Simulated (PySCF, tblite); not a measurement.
# C₆H₉NSe: geometry, infrared bands and NMR shifts

What infrared bands and NMR shifts should C₆H₉NSe (`CNc1cc[se]c1C`) show?

Computed with tblite 0.8.0 and PySCF 2.14.0, with density-fitted response routines of our own, on a single molecule in the gas phase. Atoms are numbered from 0 throughout.

## 1. The molecule as given

17 atoms, charge 0, multiplicity 1; geometry from: force field or distance geometry start.

Bonds of the start (Å): C0–N1 1.45, N1–C2 1.47, C2–C3 1.32, C3–C4 1.35, C4–Se5 1.92, Se5–C6 1.98, C6–C7 1.49, C6–C2 1.38, C0–H8 1.09, C0–H9 1.12, C0–H10 1.11, N1–H11 1.03, C3–H12 1.13, C4–H13 1.11, C7–H14 1.10, C7–H15 1.10, C7–H16 1.10.

## 2. Optimising the geometry with GFN2-xTB

Job settings and geometry (Å):

```
{"job": {"kind": "relax", "xc": "GFN2-xTB", "basis": "xTB"}, "charge": 0, "multiplicity": 1}
C      0.878400    -2.123300    -0.509500
N     -0.160400    -1.138700    -0.267300
C      0.162700     0.179100     0.294100
C      1.401900     0.554600     0.574800
C      1.679900     1.771200     1.096500
Se    -0.005400     2.672100     1.227900
C     -0.881600     1.054700     0.495200
C     -2.344800     0.878700     0.254300
H      0.498400    -3.049900    -0.936900
H      1.568700    -1.647800    -1.250700
H      1.500600    -2.315900     0.394500
H     -1.132400    -1.402100    -0.473300
H      2.268000    -0.157800     0.427600
H      2.686800     2.158300     1.357100
H     -2.649100    -0.177200     0.139300
H     -2.910300     1.380000     1.055800
H     -2.568500     1.376200    -0.695900
```

Started as:

```sh
OMP_NUM_THREADS=1 python probes_run.py task.json out
```

One launch serves the whole session: the jobs run in the order shown.

Standard output:

```text
step      E/eV     max force
  0    -638.58115    7.072
  1    -639.06595    2.222
  2    -639.17745    0.979
  3    -639.27107    0.967
  4    -639.32124    1.055
  5    -639.35753    0.333
  6    -639.36825    0.239
  7    -639.37841    0.268
  8    -639.38426    0.196
  9    -639.38853    0.151
 10    -639.39224    0.206
 11    -639.39602    0.180
 12    -639.39935    0.158
 13    -639.40207    0.137
 14    -639.40452    0.142
 15    -639.40718    0.163
 16    -639.40980    0.148
 17    -639.41198    0.143
 18    -639.41388    0.123
 19    -639.41603    0.114
 20    -639.41875    0.121
 21    -639.42175    0.136
 22    -639.42421    0.113
 23    -639.42610    0.101
 24    -639.42786    0.101
 25    -639.42982    0.113
 26    -639.43197    0.125
 27    -639.43432    0.155
 28    -639.43682    0.180
 29    -639.44021    0.135
 30    -639.44376    0.120
 31    -639.44522    0.081
 32    -639.44620    0.082
 33    -639.44697    0.079
 34    -639.44788    0.076
 35    -639.44874    0.088
 36    -639.44949    0.078
 37    -639.45016    0.052
 38    -639.45083    0.055
 39    -639.45149    0.065
 40    -639.45204    0.053
 41    -639.45242    0.045
 42    -639.45276    0.049
 43    -639.45320    0.056
 44    -639.45379    0.066
 45    -639.45440    0.056
 46    -639.45489    0.051
 47    -639.45533    0.050
 48    -639.45587    0.073
 49    -639.45659    0.082
 50    -639.45735    0.073
 51    -639.45794    0.058
 52    -639.45845    0.061
 53    -639.45904    0.073
 54    -639.45982    0.079
 55    -639.46071    0.083
 56    -639.46164    0.092
 57    -639.46270    0.105
 58    -639.46410    0.113
 59    -639.46580    0.112
 60    -639.46670    0.130
 61    -639.46671    0.194
 62    -639.46868    0.053
 63    -639.46919    0.049
 64    -639.47078    0.077
 65    -639.47136    0.061
 66    -639.47245    0.060
 67    -639.47328    0.076
 68    -639.47446    0.109
 69    -639.47609    0.142
 70    -639.47763    0.142
 71    -639.48006    0.119
 72    -639.48081    0.107
 73    -639.48192    0.055
 74    -639.48243    0.043
 75    -639.48271    0.044
 76    -639.48285    0.043
 77    -639.48300    0.029
 78    -639.48318    0.023
 79    -639.48328    0.022
 80    -639.48340    0.025
 81    -639.48352    0.027
 82    -639.48369    0.030
 83    -639.48390    0.039
 84    -639.48415    0.045
 85    -639.48444    0.048
 86    -639.48480    0.048
 87    -639.48521    0.054
 88    -639.48565    0.060
 89    -639.48609    0.051
 90    -639.48655    0.043
 91    -639.48706    0.060
 92    -639.48753    0.043
 93    -639.48782    0.035
 94    -639.48797    0.043
 95    -639.48807    0.022
 96    -639.48817    0.023
 97    -639.48829    0.028
 98    -639.48836    0.029
 99    -639.48843    0.023
100    -639.48849    0.017
101    -639.48853    0.015
102    -639.48856    0.014
103    -639.48858    0.017
104    -639.48862    0.019
105    -639.48869    0.019
106    -639.48878    0.020
107    -639.48885    0.015
108    -639.48888    0.010
109    -639.48890    0.008
```

Relaxation path: (not every step is listed)

```
step  energy from step 0 (eV)  largest force (eV/Å)
   0                   0.0000                7.0718
   1                  -0.4848                2.2220
   2                  -0.5963                0.9786
   3                  -0.6899                0.9669
   4                  -0.7401                1.0547
   5                  -0.7764                0.3330
   6                  -0.7871                0.2388
   7                  -0.7973                0.2680
   8                  -0.8031                0.1960
  17                  -0.8308                0.1431
  26                  -0.8508                0.1253
  35                  -0.8676                0.0885
  44                  -0.8726                0.0663
  53                  -0.8779                0.0730
  62                  -0.8875                0.0533
  71                  -0.8989                0.1187
  80                  -0.9022                0.0255
  89                  -0.9049                0.0507
  98                  -0.9072                0.0295
 104                  -0.9075                0.0193
 105                  -0.9075                0.0189
 106                  -0.9076                0.0197
 107                  -0.9077                0.0145
 108                  -0.9077                0.0104
 109                  -0.9077                0.0084
```

Close pairs (by a distance rule), those that changed most:

```
  bond  before (Å)  after (Å)  change (Å)
 C2–C3       1.325      1.427      +0.102
Se5–C6       1.980      1.878      -0.102
 N1–C2       1.468      1.387      -0.081
C4–Se5       1.915      1.852      -0.064
C3–H12       1.131      1.076      -0.055
C4–H13       1.110      1.075      -0.035
C0–H10       1.114      1.090      -0.024
 C0–H9       1.119      1.098      -0.021
```

The next job starts from the end point, and lists it.

## 3. Vibrational analysis with GFN2-xTB

Job settings and geometry (Å):

```
{"job": {"kind": "ir", "xc": "GFN2-xTB", "basis": "xTB"}, "charge": 0, "multiplicity": 1}
C      0.863520    -2.052392    -0.666340
N     -0.155607    -1.225603    -0.061259
C      0.154954     0.060156     0.357499
C      1.474340     0.472008     0.713570
C      1.576306     1.743707     1.166715
Se    -0.058325     2.613265     1.205845
C     -0.801992     1.028957     0.525671
C     -2.266326     0.885752     0.254842
H      0.408166    -2.988137    -0.984837
H      1.344437    -1.582537    -1.534715
H      1.630681    -2.282928     0.073201
H     -1.046495    -1.273816    -0.535510
H      2.327664    -0.178581     0.632030
H      2.475104     2.239790     1.484922
H     -2.712441     0.130292     0.903709
H     -2.775031     1.831677     0.429588
H     -2.445954     0.590423    -0.781561
```

Standard output:

```text
mode    cm-1     km/mol
  1      70.9      1.39
  2     126.9      0.94
  3     135.5      0.17
  4     178.1      1.07
  5     212.8      0.23
  6     263.6      4.21
  7     276.4      0.99
  8     336.1      1.43
  9     367.1      2.99
 10     417.7     31.18
 11     541.1     52.09
 12     581.4     32.15
 13     623.2     11.39
 14     662.8     46.22
 15     721.2     24.63
 16     727.5     16.10
 17     816.5      6.43
 18     868.1      8.55
 19    1026.3      2.42
 20    1037.4      8.27
 21    1064.7     16.58
 22    1095.9     12.72
 23    1120.5      8.43
 24    1150.4     19.13
 25    1177.4      5.05
 26    1223.7     69.35
 27    1366.2     23.73
 28    1394.1     85.37
 29    1404.2      7.37
 30    1426.6      6.73
 31    1467.2     24.46
 32    1478.2      4.53
 33    1483.9      4.59
 34    1488.7      6.97
 35    1498.6     11.74
 36    1584.1    167.47
 37    2889.3     76.63
 38    2959.6     34.27
 39    2983.2     26.09
 40    3001.1     23.01
 41    3028.0      6.27
 42    3028.3     43.04
 43    3111.1      8.53
 44    3122.7     31.25
 45    3422.2      0.69
```

The strongest bands and the atoms that carry them (share of the mass-weighted mode):

```
cm⁻¹  km/mol                                 atoms
 541    52.1   H11 21 %, C2 17 %, C3 13 %, C4 13 %
 663    46.2            H11 29 %, C6 18 %, N1 11 %
1224    69.3  H12 31 %, H13 15 %, C4 11 %, C3 11 %
1394    85.4                      C2 36 %, N1 12 %
1584   167.5             C2 39 %, C6 26 %, C3 17 %
2889    76.6                               H9 92 %
2960    34.3                    H16 79 %, H14 13 %
3028    43.0                               H8 90 %
```

## 4. Shielding tensors: PBE0/pcSseg-1

The job, as its differences from that of step 3:

```diff
@@ -1,2 +1,2 @@
-{"job": {"kind": "ir", "xc": "GFN2-xTB", "basis": "xTB"}, "charge": 0, "multiplicity": 1}
+{"job": {"kind": "nmr", "xc": "PBE0", "basis": "pcSseg-1"}, "charge": 0, "multiplicity": 1}
 C      0.863520    -2.052392    -0.666340
```

With the program's defaults for keys left out, this is: GIAO PBE0/pcSseg-1 NMR shielding, non-relativistic, gas phase.

Standard output:

```text
coarse grid: 65784 points
cycle   1  E = -2689.3608011308  dE =  2.799e-01  |g| = 7.827e-01  |ddm| = 4.126e+00
cycle   2  E = -2689.3342007651  dE =  2.660e-02  |g| = 6.832e-01  |ddm| = 1.006e+00
cycle   3  E = -2689.4018708384  dE = -6.767e-02  |g| = 2.190e-01  |ddm| = 8.260e-01
cycle   4  E = -2689.4143806672  dE = -1.251e-02  |g| = 6.774e-02  |ddm| = 3.425e-01
cycle   5  E = -2689.4155992670  dE = -1.219e-03  |g| = 1.730e-02  |ddm| = 7.997e-02
cycle   6  E = -2689.4156726366  dE = -7.337e-05  |g| = 4.235e-03  |ddm| = 1.798e-02
cycle   7  E = -2689.4156762589  dE = -3.622e-06  |g| = 1.762e-03  |ddm| = 4.954e-03
final grid: 139664 points
cycle   8  E = -2689.4157044470  dE =  1.372e-06  |g| = 2.954e-03  |ddm| = 5.410e-03
cycle   9  E = -2689.4156985600  dE =  5.887e-06  |g| = 5.609e-03  |ddm| = 8.678e-03
cycle  10  E = -2689.4157065657  dE = -8.006e-06  |g| = 5.674e-04  |ddm| = 5.854e-03
cycle  11  E = -2689.4157066459  dE = -8.023e-08  |g| = 7.491e-05  |ddm| = 5.275e-04
cycle  12  E = -2689.4157066471  dE = -1.171e-09  |g| = 1.998e-05  |ddm| = 8.002e-05
cycle  13  E = -2689.4157066472  dE = -8.049e-11  |g| = 4.832e-06  |ddm| = 2.279e-05
converged SCF energy = -2689.4157066472

GIAO shielding tensors (ppm)
atom      isotropic    diamagn.    paramagn.     s11        s22        s33       span
  0 C      151.855     244.965     -93.110    128.943    142.676    183.945     55.002
  1 N      197.632     325.163    -127.531    155.413    196.423    241.059     85.646
  2 C       36.333     251.601    -215.268    -37.390     29.136    117.253    154.643
  3 C       63.279     251.537    -188.258    -19.769     61.087    148.519    168.288
  4 C       49.811     257.177    -207.366    -46.230     47.317    148.345    194.576
  5 Se    1206.895    2997.423   -1790.528    819.376   1312.540   1488.768    669.393
  6 C       65.023     261.449    -196.426      7.188     64.509    123.374    116.186
  7 C      172.259     245.002     -72.743    155.241    172.552    188.983     33.742
  8 H       28.677      28.192       0.485     23.776     26.849     35.406     11.631
  9 H       28.824      29.670      -0.846     24.656     26.325     35.489     10.833
 10 H       28.461      29.479      -1.018     24.210     26.450     34.723     10.512
 11 H       29.056      36.547      -7.491     18.683     32.307     36.177     17.495
 12 H       24.963      31.717      -6.754     20.470     25.214     29.205      8.735
 13 H       24.402      30.570      -6.169     21.429     23.436     28.340      6.911
 14 H       29.437      28.726       0.711     25.089     26.476     36.747     11.659
 15 H       29.203      28.276       0.927     22.432     29.692     35.486     13.054
 16 H       29.587      29.936      -0.349     24.920     27.363     36.477     11.558
```

Run time: 42 s. Hardware: 1 thread of Arm Neoverse V1, shared host; peak memory 0.9 GiB.

Shifts follow as δ = σ(reference) − σ, with reference shieldings (ppm) from runs at the same level and on the same kind of geometry: 1H TMS 31.72, 13C TMS 186.9, 15N NH3 267.7, 77Se Me2Se 1758. The references are single molecules in the gas phase, so shifts against H2O, NH3, PH3, H3PO4 or CFCl3 are not on the usual liquid scales and can be off by tens of ppm. Atoms listed in one row are averaged.

```csv
atoms,environment,σ (ppm),δ (ppm)
C2,aromatic carbon bearing nitrogen,36.3,150.6
C4,aromatic CH next to the ring selenium,49.8,137.1
C3,aromatic CH,63.3,123.6
C6,substituted aromatic carbon,65.0,121.9
C0,methyl carbon bonded to N,151.9,35.1
C7,methyl carbon on an aromatic ring,172.3,14.7
H13,hydrogen on an aromatic CH next to the ring selenium,24.40,7.32
H12,hydrogen on an aromatic CH,24.96,6.75
"H8, H9, H10",hydrogen on a methyl carbon bonded to N,28.65,3.06
H11,hydrogen on an aniline-type nitrogen,29.06,2.66
"H14, H15, H16",hydrogen on a methyl carbon on an aromatic ring,29.41,2.31
N1,aniline-type nitrogen,197.6,70.1
Se5,"selenium bonded to 2 C, in a 5-membered ring",1207,551
```

The run also stored atomic charges by several schemes (e):

```csv
atoms,Mulliken,IAO,Hirshfeld,ESP fit
C0,-0.11,-0.30,-0.06,-0.23
N1,-0.54,-0.35,-0.14,-0.58
C2,0.22,0.07,0.02,0.41
C3,-0.05,-0.21,-0.09,-0.30
C4,-0.22,-0.34,-0.11,-0.43
Se5,0.20,0.35,0.11,0.08
C6,-0.47,-0.24,-0.07,-0.15
C7,-0.14,-0.42,-0.13,-0.55
```

Mayer bond orders: C0–N1 0.99, N1–C2 1.07, C2–C3 1.21, C3–C4 1.60, C4–Se5 1.20, Se5–C6 1.15, C6–C7 1.09, C6–C2 1.46.

Ring of atoms C2, C3, C4, Se5, C6: NICS(0) -12.3, NICS(1) -10.0, NICS(1)zz -20.8 ppm (means of both faces).

## 5. What came out

| quantity | value |
| --- | --- |
| strongest single infrared mode (GFN2-xTB) | 1584 cm⁻¹, 167 km/mol |
| zero-point energy (GFN2-xTB) | 84.3 kcal/mol |
| 13C shifts against TMS (PBE0/pcSseg-1) | 150.6, 137.1, 123.6, 121.9, 35.1, 14.7 ppm |
| 1H shifts against TMS (PBE0/pcSseg-1, means over atoms taken as alike) | 7.32, 6.75, 3.06, 2.66, 2.31 ppm |
| 15N shifts against NH3 (PBE0/pcSseg-1) | 70.1 ppm |
| 77Se shifts against Me2Se (PBE0/pcSseg-1) | 551 ppm |

In words: Over 109 steps the energy fell by 0.908 eV; of the close pairs, C2–C3 changed most, 1.325 to 1.427 Å. No mode is imaginary among the 45: a minimum at this level. The strongest single mode, at 1584 cm⁻¹, is carried by C2, C6, C3. Unscaled tight-binding wavenumbers are off by several per cent, some by more. Its intensities can rank the bands wrongly. At PBE0/pcSseg-1: Shielding is most anisotropic at Se5 (span 669 ppm, paramagnetic term -1791 ppm). NICS(1)zz of -21 ppm above the planar ring from C2 marks a diatropic (aromatic) ring current. Spin-orbit coupling is left out, which matters for shieldings and couplings at and beside the heavy atoms.
